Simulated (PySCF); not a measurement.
# isobutyl acetate (C₆H₁₂O₂): a tour of settings, part 2 of 3

PySCF 2.14.0. Atoms count from 0. Earlier steps stand in the parts before.

## Step 5: J couplings: HCTH407/6-311G**

The job: settings as JSON, then the geometry in Å.

```
{"job": {"kind": "j", "xc": "HCTH407", "basis": "6-311G**", "scf": {"guess": "huckel"}}, "charge": 0, "multiplicity": 1}
C      3.272269    -0.099084     0.140930
C      1.908748    -0.713327    -0.046590
O      1.547234    -1.756049     0.430354
O      1.146682     0.059677    -0.827098
C     -0.189695    -0.376604    -1.068756
C     -1.131928     0.007193     0.076794
C     -1.195748     1.524594     0.227735
C     -2.517748    -0.576819    -0.178482
H      3.171196     0.834142     0.690212
H      3.907235    -0.783599     0.694326
H      3.710345     0.123189    -0.828422
H     -0.189109    -1.463354    -1.203088
H     -0.489493     0.114002    -1.997230
H     -0.728048    -0.427679     0.997010
H     -0.197854     1.936626     0.357462
H     -1.797464     1.794629     1.092169
H     -1.640033     1.973640    -0.658296
H     -2.930087    -0.186949    -1.106899
H     -2.471512    -1.660785    -0.248273
H     -3.190141    -0.312766     0.633714
```

Level: HCTH407/6-311G** indirect spin-spin coupling, non-relativistic, gas phase.

The program printed:

```text
final grid: 154128 points
cycle   1  E = -372.2448362495  dE =  9.720e+00  |g| = 7.445e+00  |ddm| = 7.237e+00
cycle   2  E = -337.5948930208  dE =  3.465e+01  |g| = 1.149e+01  |ddm| = 2.392e+01
cycle   3  E = -382.5464963663  dE = -4.495e+01  |g| = 2.969e+00  |ddm| = 2.515e+01
cycle   4  E = -334.5830479389  dE =  4.796e+01  |g| = 9.872e+00  |ddm| = 2.146e+01
cycle   5  E = -382.9806621739  dE = -4.840e+01  |g| = 2.965e+00  |ddm| = 1.880e+01
cycle   6  E = -386.1396235036  dE = -3.159e+00  |g| = 1.060e+00  |ddm| = 2.458e+00
cycle   7  E = -386.3195994331  dE = -1.800e-01  |g| = 6.273e-01  |ddm| = 1.107e+00
cycle   8  E = -386.3515479568  dE = -3.195e-02  |g| = 5.179e-01  |ddm| = 6.275e-01
cycle   9  E = -386.3996206332  dE = -4.807e-02  |g| = 1.175e-01  |ddm| = 3.151e-01
cycle  10  E = -386.4028695882  dE = -3.249e-03  |g| = 3.382e-02  |ddm| = 8.618e-02
cycle  11  E = -386.4031170690  dE = -2.475e-04  |g| = 1.561e-02  |ddm| = 4.029e-02
cycle  12  E = -386.4031755358  dE = -5.847e-05  |g| = 4.861e-03  |ddm| = 1.853e-02
cycle  13  E = -386.4031809951  dE = -5.459e-06  |g| = 1.038e-03  |ddm| = 4.896e-03
cycle  14  E = -386.4031812276  dE = -2.325e-07  |g| = 2.739e-04  |ddm| = 1.045e-03
cycle  15  E = -386.4031812446  dE = -1.697e-08  |g| = 7.971e-05  |ddm| = 2.844e-04
cycle  16  E = -386.4031812458  dE = -1.267e-09  |g| = 2.961e-05  |ddm| = 7.154e-05
cycle  17  E = -386.4031812461  dE = -2.093e-10  |g| = 6.376e-06  |ddm| = 2.666e-05
converged SCF energy = -386.4031812461

Indirect spin-spin couplings (Hz)
  i      j    bonds     total        FC       PSO       DSO        SD
  0 C    1 C    1     55.232    56.346    -1.414     0.300         -
  0 C    2 O    2     -1.022    -2.124     1.062     0.040         -
  0 C    3 O    2    -20.542   -20.935     0.405    -0.013         -
  0 C    4 C    3      1.370     1.404     0.054    -0.088         -
  0 C    5 C    4     -0.169    -0.157     0.026    -0.038         -
  0 C    7 C    5      0.271     0.278     0.044    -0.050         -
  0 C    8 H    1    102.545   100.621     1.186     0.738         -
  0 C    9 H    1    111.234   109.529     0.995     0.709         -
  0 C   10 H    1    104.133   102.260     1.141     0.732         -
  0 C   11 H    4     -0.640    -0.556     0.223    -0.307         -
  0 C   12 H    4     -0.304    -0.257     0.266    -0.314         -
  0 C   13 H    5      0.181     0.209     0.045    -0.073         -
  1 C    2 O    1     35.996    24.400    11.724    -0.128         -
  1 C    3 O    1     40.023    33.690     6.524    -0.191         -
  1 C    4 C    2     -2.687    -2.401    -0.289     0.004         -
  1 C    5 C    3      0.430     0.434    -0.025     0.021         -
  1 C    7 C    4     -0.195    -0.176     0.023    -0.043         -
  1 C    8 H    2     -8.701    -8.762    -0.085     0.146         -
  1 C    9 H    2     -6.285    -6.035    -0.343     0.093         -
  1 C   10 H    2     -8.554    -8.563    -0.114     0.123         -
  1 C   11 H    3      3.401     3.757    -0.515     0.159         -
  1 C   12 H    3      7.090     7.238     0.332    -0.480         -
  2 O    4 C    3     -1.219    -1.518     0.312    -0.013         -
  2 O    8 H    3     -0.355    -0.578    -0.018     0.241         -
  2 O    9 H    3     -0.239    -0.681     0.427     0.015         -
  2 O   10 H    3     -0.587    -0.877     0.017     0.272         -
  2 O   12 H    4      0.160    -0.065    -0.003     0.229         -
  2 O   13 H    5     -0.437    -0.346     0.146    -0.236         -
  3 O    4 C    1     23.084    23.739    -0.496    -0.159         -
  3 O    5 C    2      0.202     0.140     0.091    -0.029         -
  3 O    6 C    3     -0.396    -0.447     0.075    -0.024         -
  3 O    7 C    3     -0.617    -0.769     0.121     0.030         -
  3 O    8 H    3      0.916     0.865     0.095    -0.044         -
  3 O    9 H    3     -7.167    -7.305    -0.113     0.252         -
  3 O   10 H    3      0.322     0.279     0.125    -0.082         -
  3 O   11 H    2     -0.500     0.038    -0.561     0.023         -
  3 O   12 H    2    -11.172   -10.745    -0.385    -0.042         -
  3 O   13 H    3     -1.097    -1.006    -0.014    -0.078         -
  3 O   14 H    4     -0.545    -0.441     0.160    -0.263         -
  3 O   15 H    4     -0.183    -0.189    -0.115     0.120         -
  3 O   17 H    4      0.194     0.123    -0.031     0.103         -
  3 O   18 H    4      0.306     0.224    -0.022     0.104         -
  3 O   19 H    4     -0.730    -0.801    -0.084     0.155         -
  4 C    5 C    1     28.082    28.775    -0.983     0.290         -
  4 C    6 C    2     -1.575    -1.437    -0.176     0.038         -
  4 C    7 C    2      2.802     2.882    -0.125     0.045         -
  4 C    8 H    4     -0.326    -0.258     0.203    -0.271         -
  4 C    9 H    4      1.663     1.752     0.276    -0.365         -
  4 C   11 H    1    119.639   118.653    -0.200     1.187         -
  4 C   12 H    1    121.331   120.299    -0.105     1.137         -
  4 C   13 H    2     -6.045    -5.962    -0.199     0.116         -
  4 C   14 H    3      1.668     1.715    -0.170     0.123         -
  4 C   15 H    3      7.471     7.561     0.281    -0.372         -
  4 C   16 H    3      2.222     2.266    -0.152     0.108         -
  4 C   17 H    3      2.865     2.809    -0.103     0.159         -
  4 C   18 H    3      2.358     2.334    -0.134     0.158         -
  4 C   19 H    3     12.607    12.651     0.312    -0.355         -
  5 C    6 C    1     26.750    27.055    -0.535     0.230         -
  5 C    7 C    1     26.437    26.738    -0.525     0.224         -
  5 C    8 H    5      0.473     0.479     0.025    -0.031         -
  5 C   10 H    5      0.213     0.249     0.173    -0.209         -
  5 C   11 H    2     -2.552    -2.495    -0.124     0.067         -
  5 C   12 H    2     -2.920    -2.888    -0.051     0.018         -
  5 C   13 H    1    109.256   107.584     0.455     1.217         -
  5 C   14 H    2     -4.272    -4.274     0.015    -0.013         -
  5 C   15 H    2     -3.782    -3.773     0.045    -0.053         -
  5 C   16 H    2     -5.101    -5.134     0.070    -0.037         -
  5 C   17 H    2     -5.318    -5.370     0.105    -0.053         -
  5 C   18 H    2     -3.975    -3.973     0.056    -0.058         -
  5 C   19 H    2     -3.899    -3.894     0.054    -0.059         -
  6 C    7 C    2     -0.544    -0.327    -0.222     0.005         -
  6 C   11 H    3      5.915     6.013     0.314    -0.412         -
  6 C   12 H    3      3.556     3.521    -0.058     0.093         -
  6 C   13 H    2     -2.220    -2.164     0.008    -0.064         -
  6 C   14 H    1    102.979   101.184     1.017     0.778         -
  6 C   15 H    1    103.162   101.326     1.112     0.725         -
  6 C   16 H    1    102.454   100.601     1.088     0.765         -
  6 C   17 H    3      2.422     2.460    -0.049     0.011         -
  6 C   18 H    3      8.899     9.022     0.315    -0.438         -
  6 C   19 H    3      2.153     2.186    -0.062     0.029         -
  7 C   11 H    3      1.811     1.791    -0.114     0.134         -
  7 C   12 H    3      0.850     0.861    -0.037     0.027         -
  7 C   13 H    2     -3.842    -3.783     0.021    -0.080         -
  7 C   14 H    3      9.398     9.510     0.317    -0.430         -
  7 C   15 H    3      1.764     1.798    -0.028    -0.006         -
  7 C   16 H    3      2.985     2.999    -0.048     0.034         -
  7 C   17 H    1    102.112   100.261     1.120     0.731         -
  7 C   18 H    1    102.263   100.451     1.105     0.707         -
  7 C   19 H    1    104.874   103.081     1.093     0.701         -
  8 H    9 H    2    -12.725   -12.560     2.457    -2.622         -
  8 H   10 H    2    -16.078   -15.980     2.340    -2.437         -
  8 H   14 H    7      0.201     0.003    -1.131     1.329         -
  9 H   10 H    2    -11.602   -11.420     2.507    -2.690         -
  9 H   11 H    5     -0.344    -0.132     0.884    -1.096         -
  9 H   12 H    5     -0.225     0.017     1.167    -1.409         -
  9 H   16 H    7     -0.150    -0.000     0.754    -0.904         -
 10 H   13 H    6     -0.195    -0.030     0.736    -0.902         -
 11 H   12 H    2    -10.578   -10.443     1.585    -1.721         -
 11 H   13 H    3      2.403     2.375    -0.143     0.171         -
 11 H   14 H    4     -0.564    -0.278     1.335    -1.621         -
 11 H   15 H    4      1.204     1.451     1.463    -1.710         -
 11 H   16 H    4     -0.441    -0.212     1.159    -1.389         -
 11 H   17 H    4     -0.198    -0.186     0.094    -0.106         -
 11 H   18 H    4      0.152    -0.156    -1.528     1.836         -
 11 H   19 H    4     -0.379    -0.186     1.141    -1.334         -
 12 H   13 H    3      6.954     7.400     2.107    -2.553         -
 12 H   14 H    4     -0.255    -0.200     0.071    -0.126         -
 12 H   15 H    4     -0.475    -0.250     1.280    -1.504         -
 12 H   18 H    4     -0.243    -0.151     0.443    -0.535         -
 12 H   19 H    4     -0.660    -0.440     1.233    -1.453         -
 13 H   14 H    3      2.369     2.393     0.046    -0.070         -
 13 H   15 H    3      2.860     2.873     0.022    -0.034         -
 13 H   16 H    3      8.926     9.350     2.185    -2.609         -
 13 H   17 H    3      9.322     9.747     2.206    -2.631         -
 13 H   18 H    3      2.687     2.703     0.020    -0.036         -
 13 H   19 H    3      2.936     2.982     0.144    -0.191         -
 14 H   15 H    2    -12.738   -12.594     2.235    -2.379         -
 14 H   16 H    2    -12.480   -12.369     2.130    -2.242         -
 14 H   17 H    4     -0.545    -0.303     1.220    -1.462         -
 14 H   18 H    4      1.864     2.118     1.500    -1.754         -
 14 H   19 H    4     -0.278    -0.032     1.248    -1.494         -
 15 H   16 H    2    -12.288   -12.142     2.280    -2.426         -
 15 H   17 H    4     -0.358    -0.217     0.520    -0.661         -
 15 H   18 H    4     -0.384    -0.136     1.240    -1.489         -
 16 H   18 H    4     -0.434    -0.185     1.302    -1.551         -
 16 H   19 H    4     -0.298    -0.199     0.306    -0.404         -
 17 H   18 H    2    -12.087   -11.930     2.302    -2.459         -
 17 H   19 H    2    -12.659   -12.500     2.315    -2.474         -
 18 H   19 H    2    -12.982   -12.802     2.349    -2.529         -
```

It took 48 s on 1 thread of Arm Neoverse V2, shared host; peak memory 0.91 GiB.

This basis has no tight s functions, so the Fermi-contact terms are rough.

A choice of the couplings up to four bonds, sorted by the number of bonds, with means over like pairs; isotopes 13C, 1H, 17O:

| pair | bonds | J (Hz) | Fermi contact (Hz) | dihedral (°) |
| --- | --- | --- | --- | --- |
| C4–H11 | 1 | 120.5 | 119.5 | – |
| C5–H13 | 1 | 109.3 | 107.6 | – |
| C0–H8 | 1 | 106.0 | 104.1 | – |
| C6–H14 | 1 | 103.0 | 101.2 | – |
| C0–C1 | 1 | 55.2 | 56.3 | – |
| C1–O3 | 1 | 40.0 | 33.7 | – |
| C1–O2 | 1 | 36.0 | 24.4 | – |
| C4–C5 | 1 | 28.1 | 28.8 | – |
| C5–C6 | 1 | 26.6 | 26.9 | – |
| C0–O3 | 2 | -20.5 | -20.9 | – |
| H8–H9 | 2 | -13.5 | -13.3 | – |
| H14–H15 | 2 | -12.5 | -12.4 | – |
| H11–H12 | 2 | -10.6 | -10.4 | – |
| C1–H8 | 2 | -7.8 | -7.8 | – |
| C4–H13 | 2 | -6.0 | -6.0 | – |
| O3–H11 | 2 | -5.8 | -5.4 | – |
| C5–H14 | 2 | -4.4 | -4.4 | – |
| C6–H13 | 2 | -3.0 | -3.0 | – |
| C1–H11 | 3 | 5.2 | 5.5 | – |
| C4–H14 | 3 | 4.9 | 4.9 | – |
| H13–H14 | 3 | 4.9 | 5.0 | – |
| H11–H13 | 3 | 4.7 | 4.9 | – |
| C6–H17 | 3 | 4.6 | 4.7 | – |
| C6–H11 | 3 | 3.0 | 3.0 | – |
| O3–H8 | 3 | -2.0 | -2.1 | – |
| C0–C4 | 3 | 1.4 | 1.4 | -178 |
| O2–C4 | 3 | -1.2 | -1.5 | 2 |

The spin-dipole term was not solved, so all couplings lack that part.

The response was solved for the nuclei of C, H alone, so couplings that need other nuclei can be missing.

Quadrupole couplings from the field gradients of the same density:

| atom | isotope | eQq/h (MHz) | η |
| --- | --- | --- | --- |
| O3 | 17O | -9.874 | 0.32 |
| O2 | 17O | 9.364 | 0.11 |

[end of part 2 of 3]
